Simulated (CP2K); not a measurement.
**PBE/TZV2P-MOLOPT-PBE-GTH (core potential) run of InCl2F (SMILES [F][In]([Cl])[Cl])**

What is the vertical singlet–triplet gap of InCl2F at PBE/TZV2P-MOLOPT-PBE-GTH (core potential)? 

The calculation is run with CP2K 2026.2.

1 further run of the same task is left out (set aside as unsound or not needed).

## Step 1: Starting point

InCl2F has 4 atoms, charge 0, and is taken as a singlet. SMILES: `[F][In]([Cl])[Cl]`. The shape is that of a PBE0-D4/def2-TZVP optimisation.

Bond lengths: F1–In2 1.926 Å, In2–Cl3 2.285 Å, In2–Cl4 2.285 Å. Angles: F1–In2–Cl3 117.6°, F1–In2–Cl4 117.6°, Cl3–In2–Cl4 124.8°.

## Step 2: A single-point energy at PBE/TZV2P-MOLOPT-PBE-GTH (core potential)

job.inp

```
&global
    project job
    run_type ENERGY
    print_level MEDIUM
&end global

&force_eval
    method QS
    &dft
        basis_set_file_name BASIS_MOLOPT_UZH
        potential_file_name POTENTIAL_UZH
        &qs
            method GPW
            eps_default 1.0E-10
        &end qs
        &mgrid
            cutoff 400
            rel_cutoff 50
            ngrids 4
        &end mgrid
        &poisson
            periodic NONE
            poisson_solver MULTIPOLE
        &end poisson
        &scf
            scf_guess ATOMIC
            eps_scf 1.0E-06
            max_scf 30
            &ot
                minimizer CG
                preconditioner FULL_SINGLE_INVERSE
            &end ot
            &outer_scf
                eps_scf 1.0E-06
                max_scf 5
            &end outer_scf
        &end scf
        &xc
            &xc_functional PBE
            &end xc_functional
        &end xc
        &print
            &moments
                periodic F
                reference COM
                max_moment 1
            &end moments
            &mo_cubes
                nlumo 3
                nhomo -1
                write_cube F
            &end mo_cubes
            &hirshfeld OFF
            &end hirshfeld
        &end print
    &end dft
    &subsys
        &cell
            abc 9.6 9.9 10.2
            periodic NONE
        &end cell
        &coord
            F      5.128150     6.412700     6.708950
            In     4.916350     5.429800     5.065650
            Cl     6.097450     3.487300     4.834250
            Cl     3.502550     6.292300     3.491050
        &end coord
        &kind F
            basis_set TZV2P-MOLOPT-PBE-GTH-q7
            potential GTH-PBE-q7
        &end kind
        &kind In
            basis_set TZV2P-MOLOPT-PBE-GTH-q13
            potential GTH-PBE-q13
        &end kind
        &kind Cl
            basis_set TZV2P-MOLOPT-PBE-GTH-q7
            potential GTH-PBE-q7
        &end kind
    &end subsys
&end force_eval
```

On the command line:

```console
$ OMP_NUM_THREADS=1 cp2k.psmp -i job.inp > job.out 2>&1
```

The log of the run:

```text
CP2K| version string:                                       CP2K version 2026.2
[...]
 GLOBAL| Method name                                                        CP2K
[...]
 GLOBAL| Run type                                                         ENERGY
[...]
 DFT| Spin restricted Kohn-Sham (RKS) calculation                            RKS
 DFT| Multiplicity                                                             1
[...]
 DFT| Charge                                                                   0
[...]
 FUNCTIONAL| PBE:
 QS| Method:                                                                 GPW
[...]
 QS| Density cutoff [a.u.]:                                                200.0
[...]
 QS| Relative density cutoff [a.u.]:                                        25.0
[...]
                             - Atoms:                                          4
[...]
                             - Spherical basis functions:                    128
[...]
 Number of electrons:                                                         34
[...]
     1 OT CG       0.80E-01    1.2     0.10569120      -108.9779574821 -1.09E+02
[...]
     2 OT CG       0.16E+00    1.2     0.00000060      -110.5911007255 -1.79E-10
  *** SCF run converged in     2 steps ***
[...]
  Overlap energy of the core charge distribution:               0.00000000972497
  Self energy of the core charge distribution:               -221.71889210841601
  Core Hamiltonian energy:                                     61.79641775388750
  Hartree energy:                                              67.25467021665767
  Exchange-correlation energy:                                -17.92329659733196
  Total energy:                                              -110.59110072547784
[...]
                     Mulliken Population Analysis
 #  Atom  Element  Kind  Atomic population                           Net charge
       1     F        1          7.493770                             -0.493770
       2     In       2         11.822369                              1.177631
       3     Cl       3          7.341704                             -0.341704
       4     Cl       3          7.342158                             -0.342158
 # Total charge                             34.000000                 -0.000000
[...]
  Dipole moment [Debye]
    X= -0.9659449E-01 Y= -0.4915839E+00 Z= -0.8243999E+00  Total=      0.9646867
[...]
 HOMO - LUMO gap [eV] :    4.313025
 ENERGY| Total FORCE_EVAL ( QS ) energy [hartree]           -110.591100725477844
[...]
```

It took 64 s on 1 thread of Arm Neoverse V1, shared host; peak memory 0.75 GiB.

## Step 3: The triplet

qs.inp

```
&GLOBAL
  PROJECT qs
  RUN_TYPE ENERGY
  PRINT_LEVEL MEDIUM
&END GLOBAL
&FORCE_EVAL
  METHOD QS
  &DFT
    BASIS_SET_FILE_NAME BASIS_MOLOPT_UZH
    POTENTIAL_FILE_NAME POTENTIAL_UZH
    MULTIPLICITY 3
    LSD T
    # Quickstep
    &QS
      METHOD GPW
      EPS_DEFAULT 1.0E-10
    &END QS
    # real-space grids
    &MGRID
      CUTOFF 400
      REL_CUTOFF 50
      NGRIDS 4
    &END MGRID
    &POISSON
      PERIODIC NONE
      POISSON_SOLVER MULTIPOLE
    &END POISSON
    # SCF settings
    &SCF
      SCF_GUESS ATOMIC
      EPS_SCF 1.0E-05
      MAX_SCF 40
      &OT
        MINIMIZER DIIS
        PRECONDITIONER FULL_ALL
      &END OT
      &OUTER_SCF
        EPS_SCF 1.0E-05
        MAX_SCF 2
      &END OUTER_SCF
    &END SCF
    &XC
      &XC_FUNCTIONAL PBE
      &END XC_FUNCTIONAL
    &END XC
    &PRINT
      &MOMENTS
        PERIODIC F
        REFERENCE COM
        MAX_MOMENT 1
      &END MOMENTS
      &MO_CUBES
        NLUMO 2
        NHOMO -1
        WRITE_CUBE F
      &END MO_CUBES
      &HIRSHFELD OFF
      &END HIRSHFELD
    &END PRINT
  &END DFT
  # atoms, cell and kinds
  &SUBSYS
    &CELL
      ABC 9.6 9.9 10.2
      PERIODIC NONE
    &END CELL
    &COORD
      SCALED T
      F    0.53418229   0.64774747   0.65774020
      In   0.51211979   0.54846465   0.49663235
      Cl   0.63515104   0.35225253   0.47394608
      Cl   0.36484896   0.63558586   0.34225980
    &END COORD
    &KIND F
      BASIS_SET TZV2P-MOLOPT-PBE-GTH-q7
      POTENTIAL GTH-PBE-q7
    &END KIND
    &KIND In
      BASIS_SET TZV2P-MOLOPT-PBE-GTH-q13
      POTENTIAL GTH-PBE-q13
    &END KIND
    &KIND Cl
      BASIS_SET TZV2P-MOLOPT-PBE-GTH-q7
      POTENTIAL GTH-PBE-q7
    &END KIND
  &END SUBSYS
&END FORCE_EVAL
```

On the command line:

```console
$ OMP_NUM_THREADS=1 cp2k.psmp -i qs.inp > qs.out 2>&1
```

The log of the run, cut to the lines that bear on the results:

```text
CP2K| version string:                                       CP2K version 2026.2
[...]
 GLOBAL| Method name                                                        CP2K
[...]
 GLOBAL| Run type                                                         ENERGY
[...]
 DFT| Spin unrestricted (spin-polarized) Kohn-Sham calculation               UKS
 DFT| Multiplicity                                                             3
[...]
 DFT| Charge                                                                   0
[...]
 FUNCTIONAL| PBE:
 QS| Method:                                                                 GPW
[...]
 QS| Density cutoff [a.u.]:                                                200.0
[...]
 QS| Relative density cutoff [a.u.]:                                        25.0
[...]
                             - Atoms:                                          4
[...]
                             - Spherical basis functions:                    128
[...]
 Number of electrons:                                                         18
[...]
     1 OT DIIS     0.15E+00    1.9     0.06535387      -108.8356189501 -1.09E+02
[...]
    39 OT DIIS     0.15E+00    2.0     0.00000948      -110.4298699811 -4.23E-07
  *** SCF run converged in    39 steps ***
[...]
  Overlap energy of the core charge distribution:               0.00000000972497
  Self energy of the core charge distribution:               -221.71889210841601
  Core Hamiltonian energy:                                     61.94624724407021
  Hartree energy:                                              67.23910563183998
  Exchange-correlation energy:                                -17.89633075833736
  Total energy:                                              -110.42986998111822
[...]
                     Mulliken Population Analysis
 #  Atom  Element  Kind  Atomic population (alpha,beta) Net charge  Spin moment
       1     F        1         3.795238     3.602921    -0.398159     0.192317
       2     In       2         6.555068     5.752823     0.692109     0.802245
       3     Cl       3         3.824840     3.321549    -0.146389     0.503291
       4     Cl       3         3.824854     3.322707    -0.147561     0.502148
[...]
  Dipole moment [Debye]
    X= -0.1962687E+00 Y= -0.1013984E+01 Z= -0.1690024E+01  Total=      1.9806224
[...]
 HOMO - LUMO gap [eV] :    0.057202
 ENERGY| Total FORCE_EVAL ( QS ) energy [hartree]           -110.429869981118216
[...]
```

It took 2.7 min on 1 thread of Arm Neoverse V1, shared host; peak memory 0.95 GiB.

## Step 4: What came out

At PBE/TZV2P-MOLOPT-PBE-GTH (core potential):

```
                                        quantity          value
                           singlet: total energy  -110.59110 Eh
                          singlet: dipole moment         0.96 D
                            singlet: HOMO energy       -8.19 eV
                            singlet: LUMO energy       -3.88 eV
                          singlet: HOMO–LUMO gap        4.31 eV
                           triplet: total energy  -110.42987 Eh
                          triplet: dipole moment         1.98 D
     triplet: HOMO energy (highest over α and β)       -4.01 eV
                                   triplet: ⟨S²⟩          2.003
vertical energy of the triplet above the singlet       4.387 eV
```

**Reading.** At this shape the triplet lies 4.39 eV (423 kJ/mol) above the singlet.
